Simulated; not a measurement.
# Ta3O: the cost of one run

Method: DFT PBE, scalar-relativistic, plane waves, PAW.

16 further runs of the same task are left out: 16 set aside as unsound or not needed. Runs told in other sessions of the task aren't counted.

## Step 1: The structure to begin with

It takes space group P3m1 (No. 156, trigonal). The conventional cell has a = 4.694 Å, b = 4.694 Å, c = 22.488 Å, α = 90.00°, β = 90.00°, γ = 120.00°. Ta (site symmetry 3m) has 4 Ta at 2.80 to 2.87 Å in its first shell of neighbours. Ta (site symmetry 3m) has 7 Ta at 2.68 to 2.87 Å in its first shell of neighbours. Around Ta (site symmetry 3m) lie 7 Ta at 2.57 to 2.87 Å. Ta (site symmetry 3m) has 13 Ta at 2.80 to 3.28 Å in its first shell of neighbours. Ta (site symmetry 3m) is surrounded by 1 O at 2.51 Å and 7 Ta at 2.68 to 2.84 Å. Around Ta (site symmetry 3m) lie 4 Ta at 2.57 to 2.84 Å. Around O (site symmetry 3m) lie 1 O at 1.25 Å.

Coordinates:

```
Ta O
1.0
     4.69373    0.00000    0.00000
    -2.34686    4.06489    0.00000
     0.00000    0.00000   22.48819
Ta O
6 2
Cartesian
  2.3469 1.3550 4.0000
  0.0000 2.7099 4.9581
  0.0000 0.0000 5.9162
  2.3469 1.3550 6.7997
  0.0000 2.7099 7.6349
  0.0000 0.0000 8.4882
  0.0000 2.7099 10.1482
  0.0000 2.7099 11.3982
```

This is the geometry of the first run shown, built on a cell relaxed beforehand with the same method.

## Step 2: Plan of the line

Atoms count from 1 in the order of the input.

O2 stands on one site of a rigid substrate while its tilt and height are varied at a fixed bond length.

The axes are (1) tilt of the O7-O8 axis from the surface normal: 7 values from 0 to 90 °; (2) height of O7 above the plane of Ta6: 6 values from 1.22 to 2.77 Å.

Nothing else is relaxed. Points are written as (first, second).

## Step 3: The run at (0°, 1.66 Å)

A dipole layer in the vacuum cancels the field that periodic copies would set up if the slab's two faces differ.

Contents of input.yaml:

```yaml
crystal:
  lattice:
    - [4.6937283337, 0.0, 0.0]
    - [-2.3468641668, 4.0648879754, 0.0]
    - [0.0, 0.0, 22.4881920915]
  atoms:
    - { symbol: Ta, position: [0.6666666667, 0.3333333333, 0.1778711238] }
    - { symbol: Ta, position: [0.3333333333, 0.6666666667, 0.2204758507] }
    - { symbol: Ta, position: [0.0, 0.0, 0.2630805777] }
    - { symbol: Ta, position: [0.6666666667, 0.3333333333, 0.30236615] }
    - { symbol: Ta, position: [0.3333333333, 0.6666666667, 0.3395087736] }
    - { symbol: Ta, position: [0.0, 0.0, 0.3774510666] }
    - { symbol: O, position: [0.3333333333, 0.6666666667, 0.451267583], spin: 1.0 }
    - { symbol: O, position: [0.3333333333, 0.6666666667, 0.5068523092], spin: 1.0 }
basis:
  ecutwfc: 420
kpoints:
  mp_grid: { grid: [6, 6, 1] }
hamiltonian:
  xc: pbe
  pseudopotentials: { kind: paw, paw: { folder: soft_1 } }
scf:
  occupations: { method: gaussian, width: 0.1 }
output:
  forces: true
  eigenvalues: true
  populations: true
magnetization:
  spin_polarized: true
efield:
  axis: 3
  dipole_correction: true
  ramp_width: 0.04
```

The run is started by

```bash
$ dft run input.yaml --threads 4 --pin off --max-ram 12288MiB --backend cpu --events-out ev --progress --plain --runs-dir out
```

What time and memory should one allow on 4 threads of Arm Neoverse N1, shared host?

About 33 s, with a peak of 0.95 GiB.
